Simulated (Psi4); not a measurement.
# OMP2/6-31G(d) (density fitting for correlation, spherical functions) run of CH2BCl2F (SMILES FB(Cl)CCl)

What is the vertical ionisation energy of CH2BCl2F at OMP2/6-31G* (density fitting for correlation, spherical functions)? 

Program for the calculation: Psi4 1.11.

1 further run of the same task is left out (set aside as unsound or not needed).

### Step 1. The structure to begin with

CH2BCl2F has 7 atoms, charge 0, and is taken as a singlet. SMILES: `FB(Cl)CCl`. The coordinates come from a PBE0-D4/def2-TZVP relaxation. This is one conformer, not always the lowest.

Bond lengths: F1–B2 1.315 Å, B2–Cl3 1.747 Å, B2–C4 1.569 Å, C4–Cl5 1.795 Å, C4–H6 1.089 Å, C4–H7 1.087 Å. Angles: F1–B2–Cl3 118.1°, F1–B2–C4 120.1°, Cl3–B2–C4 121.8°, B2–C4–Cl5 103.6°, B2–C4–H6 113.2°, B2–C4–H7 114.4°, Cl5–C4–H6 107.3°, Cl5–C4–H7 107.4°, H6–C4–H7 110.3°.

### Step 2. The energy at OMP2/6-31G(d) (density fitting for correlation, spherical functions)

calc.dat reads:

```
memory 2200 MB

molecule {
  0 1
  F      1.449400    -0.768200     1.018700
  B      0.354900    -0.746900     0.290100
  Cl    -0.248500    -2.263700    -0.333500
  C     -0.356700     0.616100    -0.021200
  Cl     0.484700     1.203800    -1.493400
  H     -0.209600     1.364300     0.756900
  H     -1.413000     0.526600    -0.263300
  units angstrom
  symmetry c1
}

set {
  basis           6-31G*
  puream          true
  e_convergence   1e-09
  d_convergence   1e-08
  scf_type        pk
  num_frozen_docc 13
}

energy("omp2")
print_variables()
```

Run with:

```
$ psi4 calc.dat calc.out -n 1
```

calc.out, shortened:

```text
[...]
  Running in c1 symmetry.
[...]
  Nuclear repulsion =  251.699498113820709
[...]
  Multiplicity = 1
[...]
  Nalpha       = 28
  Nbeta        = 28
[...]
    Number of basis functions: 82
[...]
   @RHF iter   1: -1082.16690148173802   -5.39131e-01   3.98570e-03 ADIIS/DIIS
[...]
   @RHF iter  12: -1082.22297085296077   -5.45697e-12   5.43422e-09 DIIS
[...]
    Orbital Energies [Eh]
    ---------------------
    Doubly Occupied:
       1A   -104.828808     2A   -104.827331     3A    -26.331686
       4A    -11.294452     5A    -10.571014     6A    -10.566469
       7A     -8.039066     8A     -8.036855     9A     -8.036418
      10A     -8.035025    11A     -8.031632    12A     -8.031476
      13A     -7.732825    14A     -1.645450    15A     -1.155626
      16A     -1.127659    17A     -0.937445    18A     -0.803409
      19A     -0.724330    20A     -0.703254    21A     -0.666782
      22A     -0.625434    23A     -0.575485    24A     -0.541403
      25A     -0.494805    26A     -0.482194    27A     -0.453290
      28A     -0.442087
[...]
  @RHF Final Energy: -1082.22297085296077
   => Energetics <=
    Nuclear Repulsion Energy =            251.6994981138207095
    One-Electron Energy =               -1996.3615203103622662
    Two-Electron Energy =                 662.4390513435808998
    Total Energy =                      -1082.2229708529607706
[...]
 Multipole Moments:
 ------------------------------------------------------------------------------------
     Multipole            Electronic (a.u.)      Nuclear  (a.u.)        Total (a.u.)
 ------------------------------------------------------------------------------------
 L = 1.  Multiply by 2.5417464519 to convert [e a0] to [Debye]
 Dipole X            :          2.3119429           -2.8937503           -0.5818074
 Dipole Y            :         -3.0712362            3.3574661            0.2862298
 Dipole Z            :          0.3303956            0.2293251            0.5597207
 Magnitude           :                                                    0.8565714
[...]
	Warning: cc_lambda option is changed to TRUE
	For this residual convergence, default PCG convergence is:     1.00e-07
[...]
	DF-MP2 Total Energy (a.u.)         : -1082.84989167786671
[...]
	DF-MP2 Total Energy (a.u.)         : -1082.85827938042053
[...]
	DF-OMP2 Total Energy (a.u.)        : -1082.85827938041098
[...]
```

Run time: 14 s. Hardware: 1 thread of AMD EPYC 9R45 (Zen 5), shared host; peak memory 0.3 GiB.

### Step 3. The doublet cation

run_ase.py reads:

```python
import numpy as np
from ase.calculators.psi4 import Psi4
from ase import Atoms

atoms = Atoms(['F', 'B', 'Cl', 'C', 'Cl', 'H', 'H'], positions=[
    [1.449400, -0.768200, 1.018700],
    [0.354900, -0.746900, 0.290100],
    [-0.248500, -2.263700, -0.333500],
    [-0.356700, 0.616100, -0.021200],
    [0.484700, 1.203800, -1.493400],
    [-0.209600, 1.364300, 0.756900],
    [-1.413000, 0.526600, -0.263300],
])
calc = Psi4(atoms=atoms, method='omp2', basis='6-31G*', memory='2200MB', num_threads=1, charge=1, multiplicity=2, label='calc', reference='uhf')
calc.psi4.set_options({'puream': True, 'e_convergence': 1e-09, 'd_convergence': 1e-08, 'scf_type': 'pk', 'num_frozen_docc': 13, 'maxiter': 100})
atoms.calc = calc

print(f'energy: {atoms.get_potential_energy():.6f} eV')
```

Run with:

```
$ python run_ase.py
```

calc.dat, shortened:

```text
[...]
  Running in c1 symmetry.
[...]
  Nuclear repulsion =  251.699498113820709
[...]
  Multiplicity = 2
[...]
  Nalpha       = 28
  Nbeta        = 27
[...]
    Number of basis functions: 82
[...]
   @UHF iter   1: -1081.72252616862215   -9.47560e-02   4.81174e-03 DIIS/ADIIS
[...]
   @UHF iter  26: -1081.83238548207055   -1.81899e-12   7.43349e-09 DIIS
[...]
   @S^2 Observed:                7.592121940E-01
[...]
  @UHF Final Energy: -1081.83238548207055
   => Energetics <=
    Nuclear Repulsion Energy =            251.6994981138207095
    One-Electron Energy =               -1982.7513078362158012
    Two-Electron Energy =                 649.2194242403244289
    Total Energy =                      -1081.8323854820705492
  UHF NO Occupations:
  HONO-2 :   26  A 1.9988572
  HONO-1 :   27  A 1.9971104
[...]
 Multipole Moments:
 ------------------------------------------------------------------------------------
     Multipole            Electronic (a.u.)      Nuclear  (a.u.)        Total (a.u.)
 ------------------------------------------------------------------------------------
 L = 1.  Multiply by 2.5417464519 to convert [e a0] to [Debye]
 Dipole X            :          2.1930970           -2.8937503           -0.7006533
 Dipole Y            :         -0.8468587            3.3574661            2.5106074
 Dipole Z            :         -0.8966387            0.2293251           -0.6673137
 Magnitude           :                                                    2.6906081
[...]
	Warning: cc_lambda option is changed to TRUE
	For this residual convergence, default PCG convergence is:     1.00e-07
[...]
	DF-SCS-MP2 Total Energy (a.u.)     : -1082.42142165185646
	DF-SOS-MP2 Total Energy (a.u.)     : -1082.41185586572306
[...]
	DF-SCS-OMP2 Total Energy (a.u.)    : -1082.43594787209850
	DF-SOS-OMP2 Total Energy (a.u.)    : -1082.37624180520129
	DF-SCS(N)-OMP2 Total Energy (a.u.) : -1082.12185237589028
[...]
	DF-OMP2 Total Energy (a.u.)        : -1082.46042043059083
[...]
```

The script printed:

```text
energy: -29455.248356 eV
```

It took 60 s on 1 thread of AMD EPYC 9R45 (Zen 5), shared host; peak memory 0.29 GiB.

### Step 4. What came out

At OMP2/6-31G* (density fitting for correlation, spherical functions), 13 core orbitals frozen:

```
                                                                  quantity           value
                                            singlet CH2BCl2F: total energy  -1082.85828 Eh
                     singlet CH2BCl2F: HOMO energy (Hartree–Fock orbitals)       -12.03 eV
                     singlet CH2BCl2F: LUMO energy (Hartree–Fock orbitals)         2.84 eV
                   singlet CH2BCl2F: HOMO–LUMO gap (Hartree–Fock orbitals)        14.87 eV
            singlet CH2BCl2F: correlation energy (13 core orbitals frozen)      -635.3 mEh
                                              doublet cation: total energy  -1082.46042 Eh
doublet cation: HOMO energy (Hartree–Fock orbitals) (highest over α and β)       -17.55 eV
 doublet cation: LUMO energy (Hartree–Fock orbitals) (lowest over α and β)        -9.18 eV
              doublet cation: correlation energy (13 core orbitals frozen)      -628.0 mEh
                         doublet cation: ⟨S²⟩ of the reference determinant           0.759
                        vertical ionisation energy (to the doublet cation)       10.826 eV
```

Removing an electron at fixed nuclei costs 10.83 eV (250 kcal/mol).
